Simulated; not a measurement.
# B3SbPb: one candidate structure, part 2 of 4

Aim: relax B3SbPb from this start, tetragonal perovskite type (P4mm, No. 99), and see where it ends.

DFT PBE, scalar-relativistic, plane waves, PAW. The steps go on from the part before.

### Step 4. Coarse relaxation

input.yaml

```yaml
crystal:
  lattice:
    - [3.0789480583, 0.0, 0.0]
    - [0.0, 3.0789480583, 0.0]
    - [0.0, 0.0, 9.3427554201]
  atoms:
    - { symbol: B, position: [0.5, 0.5, 0.3314024967] }
    - { symbol: B, position: [0.0, 0.5, 0.2493060594] }
    - { symbol: B, position: [0.5, 0.0, 0.2493060594] }
    - { symbol: Sb, position: [0.0, 0.0, 0.0356557926] }
    - { symbol: Pb, position: [0.5, 0.5, 0.5943295918] }
basis:
  ecutwfc: 420
kpoints:
  mp_grid: { grid: [6, 6, 2] }
hamiltonian:
  xc: pbe
scf:
  occupations: { method: gaussian, width: 0.1 }
  lower_state_search: "off"
output:
  forces: true
  stress: true
  eigenvalues: true
relax:
  adjacent_minimum: "off"
  f_tol: 0.04
  max_steps: 70
  cell: { stress_tol: 0.4 }
```

Started as:

```
$ dft run input.yaml --threads 1 --pin off --max-ram 2560MiB --backend cpu --events-out ev --progress --plain --runs-dir out
```

The program printed:

```text
Warning: RAYON_NUM_THREADS=1 ignored (pool sized by the plan → 1); use --threads N
Engine: dft, aarch64-unknown-linux-gnu
Pseudopotentials: kind: paw
Pseudopotential: B, paw, valence charge 3, recommended cutoff 420 eV (normal), B.paw
Pseudopotential: Sb, paw, valence charge 15, recommended cutoff 420 eV (normal), Sb.paw
Pseudopotential: Pb, paw, valence charge 14, recommended cutoff 420 eV (normal), Pb.paw
Functional definition: PBE
  parameter kappa = 0.804
  parameter beta = 0.06672455060314922
  exchange = pbe_x(kappa = kappa, mu = beta*pi^2/3)
  correlation = pbe_c(beta = beta)
Crystal: 5 atoms, lattice volume = 88.569 Å³
Basis set: ecut = 420 eV, 1759 PW (Γ), exchange–correlation on 48×48×128 points (8 copies of the dense FFT grid, shifted against one another)
Bands: 24, of which v1, the nominal top of the filled ones, is band 19 counted from 1 (18 counted from 0)
Symmetry: 8 space group operations
Space group: P4mm (ITA 99), of the structure as read, at distance tolerance 4.5e-5 Å
k-points: 20 of 72
Non-local potential: B, projectors of the file, l = 0: 2, l = 1: 2, l = 2: 1
Non-local potential: Sb, projectors of the file, l = 0: 2, l = 1: 2, l = 2: 2, l = 3: 2
Non-local potential: Pb, projectors of the file, l = 0: 2, l = 1: 2, l = 2: 2, l = 3: 2
PAW form: soft (Blöchl's): semilocal exchange-correlation on the pseudo side does not see the compensation charge
PAW one-centre angular grid: B, 110 points (default); XC on 64 Gauss nodes
PAW one-centre angular grid: Sb, 590 points (default); XC on 64 Gauss nodes
PAW one-centre angular grid: Pb, 590 points (default); XC on 64 Gauss nodes
Initial density: superposition of atomic densities (neutral atoms: chi_scale 0, normalization atom), corrected by the library's trained network
Initial wavefunctions: pseudopotential atomic-orbital guess
Functional: x = pbe(κ = 0.804, μ = 0.2195149727645171), c = pbe(β = 0.06672455060314922)
SCF iter   1: F=—  HF=-18855.719716 eV  |F-HF|=—  |Δ(HF+E_count)|=         —  Δρ=6.50e-3  dr2=2.98e-1  ethr=1.77e-3  ⟨swp⟩=7.3  Hψ=2498  notcnv=0
preconditioner: auto → LDOS  [metal: Δε(μ)=0.046 eV  Ē_g=12.606 eV  σ=0.100 eV  W_gap=0.25  n_scr=18 (ndim 8)  ℏωp=20.9 eV  f_vac=0.037  D(μ)=3.40/eV (n_scr^D=26)  β→1.0]
SCF iter   2: F=—  HF=-18855.697679 eV  |F-HF|=—  |Δ(HF+E_count)|=   2.20e-2  Δρ=2.33e-3  dr2=6.70e-3  ethr=7.83e-4  ⟨swp⟩=1.9  Hψ=692  notcnv=0  defer=8
SCF iter   3: F=—  HF=-18855.697452 eV  |F-HF|=—  |Δ(HF+E_count)|=   2.27e-4  Δρ=9.68e-4  dr2=3.27e-3  ethr=1.76e-5  ⟨swp⟩=2.0  Hψ=846  notcnv=0  defer=8
SCF iter   4: F=—  HF=-18855.697176 eV  |F-HF|=—  |Δ(HF+E_count)|=   2.77e-4  Δρ=4.16e-4  dr2=3.50e-4  ethr=8.62e-6  ⟨swp⟩=2.1  Hψ=745  notcnv=0  defer=8
SCF iter   5: F=—  HF=-18855.697104 eV  |F-HF|=—  |Δ(HF+E_count)|=   7.19e-5  Δρ=1.09e-4  dr2=4.26e-5  ethr=9.20e-7  ⟨swp⟩=2.1  Hψ=833  notcnv=0  defer=8
SCF iter   6: F=—  HF=-18855.697102 eV  |F-HF|=—  |Δ(HF+E_count)|=   1.70e-6  Δρ=3.21e-5  dr2=2.04e-6  ethr=1.12e-7  ⟨swp⟩=1.8  Hψ=507  notcnv=0  defer=8
SCF iter   7: F=—  HF=-18855.697102 eV  |F-HF|=—  |Δ(HF+E_count)|=   1.20e-7  Δρ=8.59e-6  dr2=1.07e-7  ethr=5.37e-9  ⟨swp⟩=2.1  Hψ=738  notcnv=0  defer=8
SCF iter   8: F=-18855.697102 eV  HF=-18855.697102 eV  |F-HF|=1.02e-8  |Δ(HF+E_count)|=   2.04e-8  Δρ=3.53e-6  dr2=2.69e-8  ethr=2.63e-10  ⟨swp⟩=8.6  Hψ=2244  notcnv=0
SCF 1 converged in 8 iterations: F = -18855.697102 eV  dr2 = 2.69e-8
relax step   1: F+E_penalty+E_count = -18855.69710188 eV  Δ(F+E_penalty+E_count) = +0.000e0 eV  max|allowed force component| = 1.281e-1 eV/Å  Δτ_max = 0.0000 Å  P = +1.111 GPa  Ω = 88.569 Å³  (8 SCF iters, dr2 threshold 1.00e-7 eV, accepted)
Crystal: 5 atoms, lattice volume = 90.341 Å³
Basis set: ecut = 420 eV, 1799 PW (Γ), exchange–correlation on 48×48×128 points (8 copies of the dense FFT grid, shifted against one another)
Initial density: handed on by an earlier stage of this run
Initial wavefunctions: those handed on with the density
iter 1 solved again at ethr=5.10e-5 eV; its pass at ethr=3.10e-3 eV (dr2=1.94e-2 eV) is discarded
SCF iter   1: F=—  HF=-18855.722833 eV  |F-HF|=—  |Δ(HF+E_count)|=         —  Δρ=2.51e-3  dr2=1.97e-2  ethr=5.10e-5  ⟨swp⟩=1.6  Hψ=2960  notcnv=0
preconditioner: auto → LDOS  [metal: Δε(μ)=0.090 eV  Ē_g=12.542 eV  σ=0.100 eV  W_gap=0.47  n_scr=18 (ndim 8)  ℏωp=20.7 eV  f_vac=0.050  D(μ)=1.08/eV (n_scr^D=4)  β→1.0]
SCF iter   2: F=—  HF=-18855.723322 eV  |F-HF|=—  |Δ(HF+E_count)|=   4.89e-4  Δρ=1.81e-3  dr2=2.99e-2  ethr=5.10e-5  ⟨swp⟩=2.8  Hψ=877  notcnv=0
SCF iter   3: F=—  HF=-18855.720132 eV  |F-HF|=—  |Δ(HF+E_count)|=   3.19e-3  Δρ=3.23e-4  dr2=3.49e-4  ethr=5.10e-5  ⟨swp⟩=2.0  Hψ=536  notcnv=0
SCF iter   4: F=—  HF=-18855.720145 eV  |F-HF|=—  |Δ(HF+E_count)|=   1.35e-5  Δρ=1.23e-4  dr2=2.35e-5  ethr=9.19e-7  ⟨swp⟩=2.4  Hψ=722  notcnv=0
SCF iter   5: F=—  HF=-18855.720142 eV  |F-HF|=—  |Δ(HF+E_count)|=   3.14e-6  Δρ=3.20e-5  dr2=1.49e-6  ethr=6.20e-8  ⟨swp⟩=2.0  Hψ=845  notcnv=0
SCF iter   6: F=-18855.720142 eV  HF=-18855.720143 eV  |F-HF|=1.51e-7  |Δ(HF+E_count)|=   3.44e-7  Δρ=1.40e-5  dr2=2.68e-7  ethr=1.32e-9  ⟨swp⟩=7.0  Hψ=2361  notcnv=0
SCF 2 converged in 6 iterations: F = -18855.720142 eV  dr2 = 2.68e-7
relax step   2: F+E_penalty+E_count = -18855.72014244 eV  Δ(F+E_penalty+E_count) = -2.304e-2 eV  max|allowed force component| = 1.479e-1 eV/Å  Δτ_max = 0.0430 Å  P = +0.140 GPa  Ω = 90.341 Å³  energy of the carried Pulay correction = -1.165e-3 eV  (6 SCF iters, dr2 threshold 5.00e-7 eV, accepted)
Crystal: 5 atoms, lattice volume = 90.956 Å³
Basis set: ecut = 420 eV, 1815 PW (Γ), exchange–correlation on 48×48×128 points (8 copies of the dense FFT grid, shifted against one another)
iter 1 solved again at ethr=3.63e-5 eV; its pass at ethr=3.10e-3 eV (dr2=1.38e-2 eV) is discarded
SCF iter   1: F=—  HF=-18855.719512 eV  |F-HF|=—  |Δ(HF+E_count)|=         —  Δρ=2.93e-3  dr2=1.50e-2  ethr=3.63e-5  ⟨swp⟩=1.5  Hψ=2874  notcnv=0
preconditioner: auto → LDOS  [metal: Δε(μ)=0.085 eV  Ē_g=12.580 eV  σ=0.100 eV  W_gap=0.45  n_scr=18 (ndim 8)  ℏωp=20.6 eV  f_vac=0.060  D(μ)=0.95/eV (n_scr^D=4)  β→1.0]
SCF iter   2: F=—  HF=-18855.721410 eV  |F-HF|=—  |Δ(HF+E_count)|=   1.90e-3  Δρ=2.56e-3  dr2=2.78e-2  ethr=3.63e-5  ⟨swp⟩=2.1  Hψ=960  notcnv=0
SCF iter   3: F=—  HF=-18855.716645 eV  |F-HF|=—  |Δ(HF+E_count)|=   4.76e-3  Δρ=2.89e-4  dr2=1.65e-4  ethr=3.63e-5  ⟨swp⟩=2.5  Hψ=833  notcnv=0
SCF iter   4: F=—  HF=-18855.716653 eV  |F-HF|=—  |Δ(HF+E_count)|=   7.76e-6  Δρ=1.26e-4  dr2=7.32e-5  ethr=4.33e-7  ⟨swp⟩=2.0  Hψ=643  notcnv=0
SCF iter   5: F=—  HF=-18855.716646 eV  |F-HF|=—  |Δ(HF+E_count)|=   7.47e-6  Δρ=4.65e-5  dr2=2.27e-6  ethr=1.93e-7  ⟨swp⟩=1.8  Hψ=512  notcnv=0
SCF iter   6: F=-18855.716646 eV  HF=-18855.716646 eV  |F-HF|=8.85e-8  |Δ(HF+E_count)|=   5.20e-8  Δρ=1.32e-5  dr2=2.84e-7  ethr=1.32e-9  ⟨swp⟩=7.2  Hψ=2287  notcnv=0
SCF 3 converged in 6 iterations: F = -18855.716646 eV  dr2 = 2.84e-7
relax step   3: F+E_penalty+E_count = -18855.71664561 eV  Δ(F+E_penalty+E_count) = +3.497e-3 eV  max|allowed force component| = 3.175e-1 eV/Å  Δτ_max = 0.0477 Å  P = +0.578 GPa  Ω = 90.956 Å³  energy of the carried Pulay correction = -1.564e-3 eV  (6 SCF iters, dr2 threshold 5.00e-7 eV, rejected (line search))
Crystal: 5 atoms, lattice volume = 90.752 Å³
iter 1 solved again at ethr=2.63e-5 eV; its pass at ethr=3.10e-3 eV (dr2=1.00e-2 eV) is discarded
SCF iter   1: F=—  HF=-18855.723756 eV  |F-HF|=—  |Δ(HF+E_count)|=         —  Δρ=1.93e-3  dr2=9.38e-3  ethr=2.63e-5  ⟨swp⟩=2.4  Hψ=2722  notcnv=0
preconditioner: auto → LDOS  [metal: Δε(μ)=0.086 eV  Ē_g=12.568 eV  σ=0.100 eV  W_gap=0.46  n_scr=18 (ndim 8)  ℏωp=20.6 eV  f_vac=0.049  D(μ)=1.31/eV (n_scr^D=4)  β→1.0]
SCF iter   2: F=—  HF=-18855.723490 eV  |F-HF|=—  |Δ(HF+E_count)|=   2.66e-4  Δρ=1.12e-3  dr2=5.62e-3  ethr=2.47e-5  ⟨swp⟩=2.8  Hψ=841  notcnv=0
SCF iter   3: F=—  HF=-18855.722663 eV  |F-HF|=—  |Δ(HF+E_count)|=   8.26e-4  Δρ=2.53e-4  dr2=1.36e-4  ethr=1.48e-5  ⟨swp⟩=2.6  Hψ=781  notcnv=0
SCF iter   4: F=—  HF=-18855.722643 eV  |F-HF|=—  |Δ(HF+E_count)|=   2.07e-5  Δρ=5.35e-5  dr2=7.15e-6  ethr=3.59e-7  ⟨swp⟩=2.0  Hψ=839  notcnv=0
SCF iter   5: F=—  HF=-18855.722656 eV  |F-HF|=—  |Δ(HF+E_count)|=   1.36e-5  Δρ=1.75e-5  dr2=3.72e-7  ethr=1.88e-8  ⟨swp⟩=2.4  Hψ=636  notcnv=0
SCF iter   6: F=—  HF=-18855.722654 eV  |F-HF|=—  |Δ(HF+E_count)|=   2.59e-6  Δρ=4.95e-6  dr2=4.88e-8  ethr=9.79e-10  ⟨swp⟩=2.0  Hψ=745  notcnv=0
SCF iter   7: F=-18855.722654 eV  HF=-18855.722654 eV  |F-HF|=1.35e-10  |Δ(HF+E_count)|=   1.24e-8  Δρ=1.34e-6  dr2=2.44e-9  ethr=8.42e-12  ⟨swp⟩=5.0  Hψ=2323  notcnv=0
SCF 4 converged in 7 iterations: F = -18855.722654 eV  dr2 = 2.44e-9
relax step   4: F+E_penalty+E_count = -18855.72265375 eV  Δ(F+E_penalty+E_count) = -2.511e-3 eV  max|allowed force component| = 2.682e-2 eV/Å  Δτ_max = 0.0158 Å  P = +0.016 GPa  Ω = 90.752 Å³  energy of the carried Pulay correction = -1.432e-3 eV  (7 SCF iters, accepted)
Initial wavefunctions: pseudopotential atomic-orbital guess (no wavefunctions were taken with the density)
iter 1 solved again at ethr=4.18e-7 eV; its pass at ethr=3.10e-3 eV (dr2=1.59e-4 eV) is discarded
SCF iter   1: F=—  HF=-18855.724322 eV  |F-HF|=—  |Δ(HF+E_count)|=         —  Δρ=6.02e-5  dr2=3.99e-7  ethr=4.18e-7  ⟨swp⟩=3.1  Hψ=3737  notcnv=0
preconditioner: auto → LDOS  [metal: Δε(μ)=0.086 eV  Ē_g=12.561 eV  σ=0.100 eV  W_gap=0.46  n_scr=18 (ndim 8)  ℏωp=20.6 eV  f_vac=0.050  D(μ)=1.16/eV (n_scr^D=4)  β→1.0]
SCF iter   2: F=—  HF=-18855.724337 eV  |F-HF|=—  |Δ(HF+E_count)|=   1.52e-5  Δρ=9.22e-6  dr2=1.67e-7  ethr=1.05e-9  ⟨swp⟩=2.5  Hψ=880  notcnv=0
SCF iter   3: F=—  HF=-18855.724337 eV  |F-HF|=—  |Δ(HF+E_count)|=   2.40e-8  Δρ=3.70e-6  dr2=5.28e-8  ethr=4.38e-10  ⟨swp⟩=2.0  Hψ=859  notcnv=0
SCF iter   4: F=-18855.724337 eV  HF=-18855.724337 eV  |F-HF|=2.05e-9  |Δ(HF+E_count)|=   6.04e-9  Δρ=1.49e-6  dr2=2.18e-9  ethr=8.42e-12  ⟨swp⟩=5.0  Hψ=2300  notcnv=0
SCF 5 converged in 4 iterations: F = -18855.724337 eV  dr2 = 2.18e-9
relax step   5: F+E_penalty+E_count = -18855.72433691 eV  Δ(F+E_penalty+E_count) = -1.683e-3 eV  max|allowed force component| = 2.687e-2 eV/Å  Δτ_max = 0.0000 Å  P = +0.038 GPa  Ω = 90.752 Å³  stress off target by 1.16e-1 GPa  SCF on the basis re-selected at this cell (its energy is not comparable with the rows above)  (4 SCF iters)
basis re-selected at this cell: Δ(F+E_penalty+E_count) = -1.683e-3 eV, ΔP = +0.022 GPa vs the last step (what re-selecting the basis moved, of the pressure what is left beyond the Pulay correction that the steps carried, after the strain that the cell walked since its last selection, with what the two solves' SCF thresholds leave and, on support functions, any second-order correction that the steps lacked; it is no measure of the basis error at this ecutwfc). This SCF's stress stands 1.16e-1 GPa from its target on what of the cell is left free (relax.cell.stress_tol is 4.00e-1 GPa) and its largest allowed force component is 2.69e-2 eV/Å (relax.f_tol is 4.00e-2 eV/Å): within both
SCF converged after 4 iterations
Free energy (F): -18855.724337 eV
Harris-Foulkes:  -18855.724337 eV  (|F-HF|=2.05e-9)
Internal energy: -18855.718547 eV  (E = F + TS)
E sigma→0 (E₀):  -18855.721442 eV
Entropy (-TS):   -0.005790 eV (-1.158 meV/atom)
Fermi energy:    8.682910 eV
--- Per-component energies (eV) ---
  E_band       = -226.713866
  E_kinetic    = 638.342006
  E_local      = -3221.029914  (includes V_loc(G=0)·N_el)
  E_nonlocal   = 747.388279
  E_hartree    = 1394.997101
  E_xc         = -453.281713
  E_vxc        = -340.311855  (∫ρ·V_xc dr)
  E_paw        = -15218.958958  (= ΣΔE_a)
  E_vpaw       = -841.098746  (= ΣTr[D̂ρ^β])
  E_aug_tail   = 0.000040  (compensation charges beyond the density's cutoff)
  E_ewald      = -2743.175389
  E_smearing   = -0.005790  (= −TS)
  E_closure    = -0.000000  (closes the sum)
  Σ components = -18855.724337   (vs F -18855.724337, Δ=0.00e0)
--- Forces (eV/Å), atoms counted from 1 ---
  atom   1  B      0.00000000     0.00000000     0.02463221
  atom   2  B     -0.00000000     0.00000000    -0.01379553
  atom   3  B      0.00000000    -0.00000000    -0.01379553
  atom   4  Sb     0.00000000     0.00000000     0.02687098
  atom   5  Pb    -0.00000000    -0.00000000    -0.02392135
  max |Σ_I F_I| component: 9.23e-6 eV/Å
--- Stress (GPa, compression-positive) ---
        0.114681      -0.000000      -0.000000
       -0.000000       0.114681      -0.000000
       -0.000000      -0.000000      -0.115508
  P = ⅓ Tr σ = 0.0380 GPa (0.380 kbar)
--- Band table (eV; the first three rows and the last of 20) ---
  k-point 0: bands = ["-20.5229", "-20.4060", "-20.3564", "-20.3482", "-20.3482", "-8.3880", "-8.0319", "-7.6498", "-7.6498", "-7.6341", "-5.6064", "-2.4058", "-1.2627", "3.6666", "4.6002", "4.6002", "6.4011", "9.8227", "11.9323", "11.9907", "11.9907", "12.1756", "13.5510", "14.1315"]
  k-point 1: bands = ["-20.5229", "-20.4060", "-20.3564", "-20.3482", "-20.3482", "-8.3880", "-8.0317", "-7.6498", "-7.6498", "-7.6341", "-5.6034", "-2.5145", "-1.0507", "3.1391", "4.6006", "4.6006", "7.6412", "9.8227", "10.1921", "11.9730", "11.9730", "12.1760", "12.9826", "15.3899"]
  k-point 2: bands = ["-20.4968", "-20.3924", "-20.3671", "-20.3619", "-20.3472", "-8.2958", "-7.9586", "-7.7157", "-7.6859", "-7.6444", "-5.2390", "-2.0418", "-0.8932", "2.9972", "4.0475", "4.9236", "6.7569", "8.5140", "10.7529", "11.7982", "12.0160", "12.8350", "13.1795", "13.8087"]
  k-point 19: bands = ["-20.4517", "-20.3967", "-20.3967", "-20.3221", "-20.2845", "-8.1294", "-7.8684", "-7.8684", "-7.6382", "-7.3990", "-0.5160", "0.6013", "1.3050", "1.3050", "3.6244", "4.8268", "4.8268", "5.0159", "8.2043", "8.2043", "8.7323", "10.5749", "10.5749", "11.5526"]
--- Relaxed structure (4 steps of the walk, 3 accepted, 1 SCFs on fresh bases) ---
  F+E_penalty+E_count = -18855.72433691 eV   max|allowed force component| = 2.687e-2 eV/Å   (the final SCF, on the basis selected at the relaxed cell)
  cell:  # Å, volume = 90.7518 Å³
    - [3.12304356431659, 6.651500338496557e-35, 1.2308348652571837e-18]
    - [6.651500338496557e-35, 3.12304356431659, -1.3303000676993115e-34]
    - [3.734843489038539e-18, -4.036660551759832e-34, 9.304634263508225]
  atoms:
    - { symbol: B, position: [0.5, 0.5, 0.3294863389405235] }
    - { symbol: B, position: [2.9768363337530784e-19, 0.5, 0.24981099275687316] }
    - { symbol: B, position: [0.5, 9.382733524176172e-35, 0.24981099275687316] }
    - { symbol: Sb, position: [2.8069241306644755e-18, 1.5637889206960287e-35, 0.0404169197325678] }
    - { symbol: Pb, position: [0.5, 0.5, 0.5904747557131625] }
```

It took 25 s on 1 thread of Arm Neoverse V1, shared host; peak memory 0.33 GiB.

Relaxation path:

| step | E - E(step 1) (eV/cell) | largest force component (eV/Å) | pressure (GPa) | volume (Å³) |
| --- | --- | --- | --- | --- |
| 1 | 0.0000 | 0.1281 | 1.11 | 88.57 |
| 2 | -0.0230 | 0.1479 | 0.14 | 90.34 |
| 3 | -0.0195 | 0.3175 | 0.58 | 90.96 |
| 4 | -0.0256 | 0.0268 | 0.02 | 90.75 |
| 5 | -0.0272 | 0.0269 | 0.04 | 90.75 |

Step 1 is the start. Step 5 repeats the geometry before it on a plane-wave basis chosen anew for that cell, so its energy need not be comparable with the rows above. Step 3 was tried and not accepted.

|  | before | after | change |
| --- | --- | --- | --- |
| a (Å) | 3.079 | 3.123 | +1.4 % |
| b (Å) | 3.079 | 3.123 | +1.4 % |
| c (Å) | 9.343 | 9.305 | -0.4 % |
| volume (Å³/atom) | 17.71 | 18.15 | +2.5 % |
| shortest distance (Å) | 1.720 | 1.729 | +0.5 % |
| space group (0.01 Å) | P4mm | P4mm | same |

Forces and stress were held to the start's 8 operations: a distortion of lower symmetry was not tested.

(Continued in part 3 of 4.)
